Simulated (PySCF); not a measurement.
# MP2/STO-3G run of [GeH3]− (SMILES [GeH3-])

What is the vertical ionisation energy of [GeH3]− at MP2/STO-3G? The job is set up through a Python script.

The calculation is run with PySCF 2.14.0.

7 further runs of the same task are left out: 7 set aside as unsound or not needed.

## 1. Starting point

The species is [GeH3]− (4 atoms), meant as a singlet with charge -1. SMILES: `[GeH3-]`. Geometry: a GFN2-xTB relaxation, a rough one for these elements and not checked as a minimum.

Bond lengths: Ge1–H2 1.750 Å, Ge1–H3 1.752 Å, Ge1–H4 1.758 Å. Angles: H2–Ge1–H3 89.2°, H2–Ge1–H4 89.5°, H3–Ge1–H4 89.4°.

## 2. A single-point energy at MP2/STO-3G

The input, run.py:

```python
from pyscf import gto, mp

molecule = gto.M(
    atom='''
Ge     0.886130    -0.519599    -1.024364
H      1.766970     0.291566     2.058365
H     -1.777968    -2.060916     0.193224
H     -0.875132     2.288950    -1.227245
''',
    basis='sto-3g',
    unit='bohr',
    verbose=3,
    spin=0,
    charge=-1,
    max_memory=1860,
)

hf = molecule.RHF()
hf.conv_tol = 1e-10
hf.kernel()
if not hf.converged:
    hf = hf.newton().run(hf.mo_coeff, hf.mo_occ)

pt = mp.MP2(hf, frozen=9).run()
e_final = pt.e_tot
print('Final energy', e_final)
```

The run is started by

```bash
$ OMP_NUM_THREADS=1 python run.py
```

What it wrote:

```text
converged SCF energy = -2053.23666037464
E(RMP2) = -2053.28187718122  E_corr = -0.0452168065807272
E(SCS-RMP2) = -2053.29049595429  E_corr = -0.0538355796516646
Final energy -2053.2818771812167
```

Run time: 0.58 s. Hardware: 1 thread of Arm Neoverse V2, shared host; peak memory 0.12 GiB.

## 3. Doublet neutral GeH3 at the same level

The input, calc.py:

```python
from pyscf import gto, scf, mp

mol = gto.M(
    atom='''
Ge   0.468920  -0.274960  -0.542070
H    0.935040   0.154290   1.089240
H   -0.940860  -1.090590   0.102250
H   -0.463100   1.211260  -0.649430
''',
    spin=1,
    basis='sto-3g',
    charge=0,
    verbose=3,
    max_memory=1860,
)

calc0 = scf.UHF(mol)
calc0.conv_tol = 1e-10
calc0.kernel()
if not calc0.converged:
    calc0 = calc0.newton().run(calc0.mo_coeff, calc0.mo_occ)

pt = mp.MP2(calc0, frozen=9).run()
energy = pt.e_tot
print('E(%s) = %.9f' % ('MP2', energy))
```

The run is started by

```bash
$ OMP_NUM_THREADS=1 python calc.py
```

What it wrote:

```text
converged SCF energy = -2053.32911076863  <S^2> = 0.75089709  2S+1 = 2.0008969
E(UMP2) = -2053.37603747234  E_corr = -0.046926703706481
E(SCS-UMP2) = -2053.38468843271  E_corr = -0.0555776640798532
E(MP2) = -2053.376037472
```

Run time: 0.58 s. Hardware: 1 thread of Arm Neoverse V2, shared host; peak memory 0.11 GiB.

## 4. Summary of results

Level: MP2/STO-3G, 9 core orbitals frozen.

| quantity | value |
| --- | --- |
| singlet [GeH3]−: total energy | -2053.28188 Eh |
| singlet [GeH3]−: HOMO energy (Hartree–Fock orbitals) | 2.02 eV |
| singlet [GeH3]−: LUMO energy (Hartree–Fock orbitals) | 18.57 eV |
| singlet [GeH3]−: HOMO–LUMO gap (to an unbound level, set by the basis) | 16.55 eV |
| singlet [GeH3]−: correlation energy (9 core orbitals frozen) | -45.2 mEh |
| doublet neutral GeH3: total energy | -2053.37604 Eh |
| doublet neutral GeH3: dipole moment (Hartree–Fock density) | 1.96 D |
| doublet neutral GeH3: HOMO energy (Hartree–Fock orbitals) (highest over α and β) | -8.22 eV |
| doublet neutral GeH3: LUMO energy (Hartree–Fock orbitals) (lowest over α and β) | 3.02 eV |
| doublet neutral GeH3: correlation energy (9 core orbitals frozen) | -46.9 mEh |
| doublet neutral GeH3: ⟨S²⟩ of the reference determinant | 0.751 |
| vertical detachment energy (to the doublet neutral) | -2.562 eV |

What this shows: The species is unbound against losing an electron at this level, by 2.56 eV (−59 kcal/mol); missing correlation or diffuse functions can give that sign where the real anion is bound. In a minimal basis such a difference can be off by several eV, whatever the method. The HOMO (singlet [GeH3]−) lies at positive energy, 2.02 eV: the electron is unbound at this level or held by a compact basis; values depend on the basis. Mulliken charges (doublet neutral GeH3) of the mean-field density run from -0.13 on H3 to +0.40 on Ge1; they depend strongly on the basis.
